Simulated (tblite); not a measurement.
# GFN2-xTB run of CH4ClInS (SMILES [CH3][In]([SH])[Cl])

What is the vertical ionisation energy of CH4ClInS at GFN2-xTB? 

Program for the calculation: tblite 0.8.0.

31 further runs of the same task are left out: 31 set aside as unsound or not needed.

### 1 The structure to begin with

CH4ClInS has 8 atoms, charge 0, and is taken as a singlet. SMILES: `[CH3][In]([SH])[Cl]`. The coordinates come from a PBE0-D4/def2-TZVP relaxation. This is one conformer, not always the lowest.

Bond lengths: C1–In2 2.129 Å, In2–S3 2.374 Å, In2–Cl4 2.345 Å, C1–H5 1.089 Å, C1–H6 1.090 Å, C1–H7 1.090 Å, S3–H8 1.344 Å. Angles: C1–In2–S3 130.2°, C1–In2–Cl4 119.2°, S3–In2–Cl4 110.6°, In2–C1–H5 109.0°, In2–C1–H6 109.4°, In2–C1–H7 109.6°, In2–S3–H8 92.2°, H5–C1–H6 109.9°, H5–C1–H7 110.0°, H6–C1–H7 109.0°.

### 2 Energy and gradient at GFN2-xTB

The input, run.py:

```python
import json
import numpy as np
from tblite.interface import Calculator
from tblite.interface import symbols_to_numbers

geometry = """
C     -0.140100     1.518800    -0.451300
In    -0.068500    -0.535000     0.106500
S      1.651500    -1.774400     1.173800
Cl    -1.915300    -1.907200    -0.344500
H     -1.078500     1.713900    -0.967500
H     -0.073000     2.139500     0.442200
H      0.700000     1.748500    -1.106500
H      0.923900    -2.904000     1.147500
"""
lines = [l.split() for l in geometry.strip().splitlines()]
symbols = [l[0] for l in lines]
numbers = np.array(symbols_to_numbers(symbols))
positions = np.array([l[1:4] for l in lines], float) / 0.5291772

calculator = Calculator("GFN2-xTB", numbers, positions, charge=0, uhf=0)
calculator.set("accuracy", 0.1)
calculator.add("spin-polarization", 1.0)
result = calculator.singlepoint()

print(f"total energy: {result.get('energy'):.8f} Eh")
eps = np.atleast_2d(result.get("orbital-energies")) * 27.211386
occ = np.atleast_2d(result.get("orbital-occupations"))
filled = occ.sum(axis=0) if eps.shape[0] == 1 else occ[0]
homo = np.nonzero(filled > 0.5)[0].max()
print(f"HOMO {eps[0, homo]:.4f} eV")
if homo + 1 < eps.shape[1]:
    print(f"LUMO {eps[0, homo + 1]:.4f} eV, gap {eps[0, homo + 1] - eps[0, homo]:.4f} eV")
mu = result.get("dipole") * 2.541746
print(f"|mu|: {np.linalg.norm(mu):.4f} D, components " + " ".join(f"{c:.4f}" for c in mu))
q = result.get("charges")
g = result.get("gradient")
print("atom     charge      dE/dx        dE/dy        dE/dz   (Eh/bohr)")
for i, s in enumerate(symbols):
    print(f"{s:<2}{i + 1:<3} {q[i]:9.4f} {g[i, 0]:12.7f} {g[i, 1]:12.7f} {g[i, 2]:12.7f}")
print(f"gradient norm {np.linalg.norm(g):.6f} Eh/bohr")
out = {k: np.asarray(result.get(k)).tolist() for k in ("energy", "gradient", "charges", "dipole", "orbital-energies", "orbital-occupations")}
out.update(symbols=symbols, positions=(positions * 0.529177210903).tolist())
json.dump(out, open("results.json", "w"))
```

On the command line:

```sh
$ python run.py
```

The program printed:

```text
------------------------------------------------------------
  cycle        total energy    energy error   density error
------------------------------------------------------------
      1     -13.14213169044  -1.3216056E+01   2.7173076E-01
      2     -13.24812918847  -1.0599750E-01   2.7260608E-01
      3     -13.25571259642  -7.5834079E-03   2.0937382E-01
      4     -13.22719830569   2.8514291E-02   1.1317681E-01
      5     -13.25580400925  -2.8605704E-02   3.2704717E-02
      6     -13.25626622199  -4.6221275E-04   2.1309944E-02
      7     -13.25688105129  -6.1482930E-04   5.7574481E-03
      8     -13.25691023683  -2.9185534E-05   1.6038052E-03
      9     -13.25691603814  -5.8013144E-06   6.4727056E-04
     10     -13.25691820328  -2.1651323E-06   5.2917406E-04
     11     -13.25691862363  -4.2035434E-07   2.8540348E-04
     12     -13.25691874508  -1.2144895E-07   4.7265869E-05
     13     -13.25691874600  -9.1963948E-10   2.1431103E-05
     14     -13.25691874607  -6.6988193E-11   4.0553555E-06
     15     -13.25691874609  -2.2085445E-11   4.3655520E-06
     16     -13.25691874610  -1.0080825E-11   3.0093789E-06
     17     -13.25691874611  -1.1093348E-11   6.5405807E-07
------------------------------------------------------------

 total:                                   0.020 sec
total energy: -13.25691875 Eh
HOMO -10.7972 eV
LUMO -7.7413 eV, gap 3.0559 eV
|mu|: 2.8971 D, components -0.0414 2.8016 -0.7365
atom     charge      dE/dx        dE/dy        dE/dz   (Eh/bohr)
C 1     -0.1482    0.0001032   -0.0208243    0.0053696
In2      0.2045    0.0117379    0.0189601    0.0002579
S 3     -0.2725   -0.0051825    0.0108664   -0.0050349
Cl4     -0.2431   -0.0035973   -0.0025862   -0.0008985
H 5      0.0903   -0.0005798    0.0000191   -0.0002757
H 6      0.0857    0.0001752   -0.0002835    0.0004377
H 7      0.0862    0.0004060   -0.0003749   -0.0000012
H 8      0.1972   -0.0030626   -0.0057767    0.0001451
gradient norm 0.034559 Eh/bohr
```

It took 0.27 s on 1 thread of Intel Xeon at 2.70GHz, shared host.

### 3 The doublet cation, same level

The input, molecule.xyz:

```xyz
8

C     -0.140100     1.518800    -0.451300
In    -0.068500    -0.535000     0.106500
S      1.651500    -1.774400     1.173800
Cl    -1.915300    -1.907200    -0.344500
H     -1.078500     1.713900    -0.967500
H     -0.073000     2.139500     0.442200
H      0.700000     1.748500    -1.106500
H      0.923900    -2.904000     1.147500
```

The input, run.py:

```python
import json
import numpy as np
from ase.io import read
from tblite.ase import TBLite
from ase.units import Debye

molecule = read("molecule.xyz")
start = molecule.get_positions()

molecule.calc = TBLite(
    method="GFN2-xTB",
    charge=1,
    multiplicity=2,
    accuracy=0.1,
    spin_polarization=1.0,
)
print(f"Potential energy: {molecule.get_potential_energy():.6f} eV")
print(f"Dipole: {np.linalg.norm(molecule.get_dipole_moment()) / Debye:.4f} D")
for a, q in zip(molecule, molecule.get_charges()):
    print(f"{a.symbol}{a.index + 1} {q:+.4f}")
print("Forces (eV/angstrom):")
for a, F in zip(molecule, molecule.get_forces()):
    print(f"{a.symbol:<2} {F[0]:11.6f} {F[1]:11.6f} {F[2]:11.6f}")
json.dump(dict(energy=molecule.get_potential_energy(), forces=molecule.get_forces().tolist(), dipole=molecule.get_dipole_moment().tolist(), charges=molecule.get_charges().tolist(),
               symbols=molecule.get_chemical_symbols(), start=start.tolist(), final=molecule.positions.tolist()), open("results.json", "w"))
```

On the command line:

```sh
$ python run.py
```

The program printed:

```text
------------------------------------------------------------
  cycle        total energy    energy error   density error
------------------------------------------------------------
      1     -12.48316370720  -1.2557088E+01   3.5485035E-01
      2     -12.48395604885  -7.9234165E-04   4.2824423E-01
      3     -12.70812489016  -2.2416884E-01   2.9101479E-01
      4     -12.72302329460  -1.4898404E-02   2.1716940E-01
      5     -12.67183276802   5.1190527E-02   1.3364091E-01
      6     -12.71625621715  -4.4423449E-02   1.8828954E-01
      7     -12.72444503997  -8.1888228E-03   1.4405622E-01
      8     -12.74756183896  -2.3116799E-02   6.0529128E-02
      9     -12.73163876024   1.5923079E-02   1.3225833E-01
     10     -12.74245368769  -1.0814927E-02   9.7322377E-02
     11     -12.74254050102  -8.6813321E-05   9.0148925E-02
     12     -12.75075276092  -8.2122599E-03   5.8094186E-02
     13     -12.75313231985  -2.3795589E-03   4.7951924E-02
     14     -12.75471397124  -1.5816514E-03   3.0727879E-02
     15     -12.75556851024  -8.5453900E-04   2.3303446E-02
     16     -12.75516355392   4.0495632E-04   2.6871813E-02
     17     -12.75629808886  -1.1345349E-03   8.3012056E-04
     18     -12.75629493864   3.1502211E-06   1.6326224E-03
     19     -12.75629314957   1.7890757E-06   2.1801886E-03
     20     -12.75629901188  -5.8623176E-06   6.4065042E-04
     21     -12.75629902165  -9.7683817E-09   6.5310886E-04
     22     -12.75629929261  -2.7095465E-07   4.1867189E-04
     23     -12.75629953246  -2.3984853E-07   5.0981192E-05
     24     -12.75629953502  -2.5676066E-09   1.2553167E-05
     25     -12.75629953387   1.1540351E-09   2.9717868E-05
     26     -12.75629953500  -1.1326229E-09   1.2718867E-05
     27     -12.75629953529  -2.9238478E-10   6.1196848E-06
     28     -12.75629953531  -1.9717561E-11   4.7648572E-06
     29     -12.75629953535  -3.4498626E-11   7.5201793E-07
------------------------------------------------------------

 total:                                   0.035 sec
Potential energy: -347.116591 eV
Dipole: 2.9269 D
C1 -0.1331
In2 +0.2946
S3 +0.1273
Cl4 +0.0149
H5 +0.1549
H6 +0.1537
H7 +0.1542
H8 +0.2336
Forces (eV/angstrom):
C     0.052931    1.503784   -0.357172
In   -1.181357   -0.433472   -0.404338
S     0.968291   -0.693167    0.599057
Cl    0.133486   -0.009661    0.060472
H    -0.111092   -0.147445   -0.019295
H     0.002017   -0.045414    0.165250
H     0.119828   -0.103704   -0.069410
H     0.015896   -0.070922    0.025436
```

Run time: 1.1 s. Hardware: 1 thread of Intel Xeon at 2.70GHz, shared host.

### 4 What came out

Level: GFN2-xTB.

| quantity | value |
| --- | --- |
| singlet CH4ClInS: total energy | -13.25692 Eh |
| singlet CH4ClInS: dipole moment | 2.90 D |
| singlet CH4ClInS: HOMO energy | -10.80 eV |
| singlet CH4ClInS: LUMO energy | -7.74 eV |
| singlet CH4ClInS: HOMO–LUMO gap | 3.06 eV |
| singlet CH4ClInS: largest force on an atom | 1.147 eV/Å |
| doublet cation: total energy | -12.75630 Eh |
| doublet cation: largest force on an atom | 1.547 eV/Å |
| vertical ionisation energy (to the doublet cation) | 13.623 eV |

What this shows: Removing an electron at fixed nuclei costs 13.62 eV (1314 kJ/mol). The largest force (singlet CH4ClInS) is 1.15 eV/Å: the shape isn't a stationary point for this species at this level. xTB total energies overstate such differences by several eV unless an empirical shift is taken off; none is applied here. Mulliken charges (singlet CH4ClInS) run from -0.27 on S3 to +0.20 on In2.
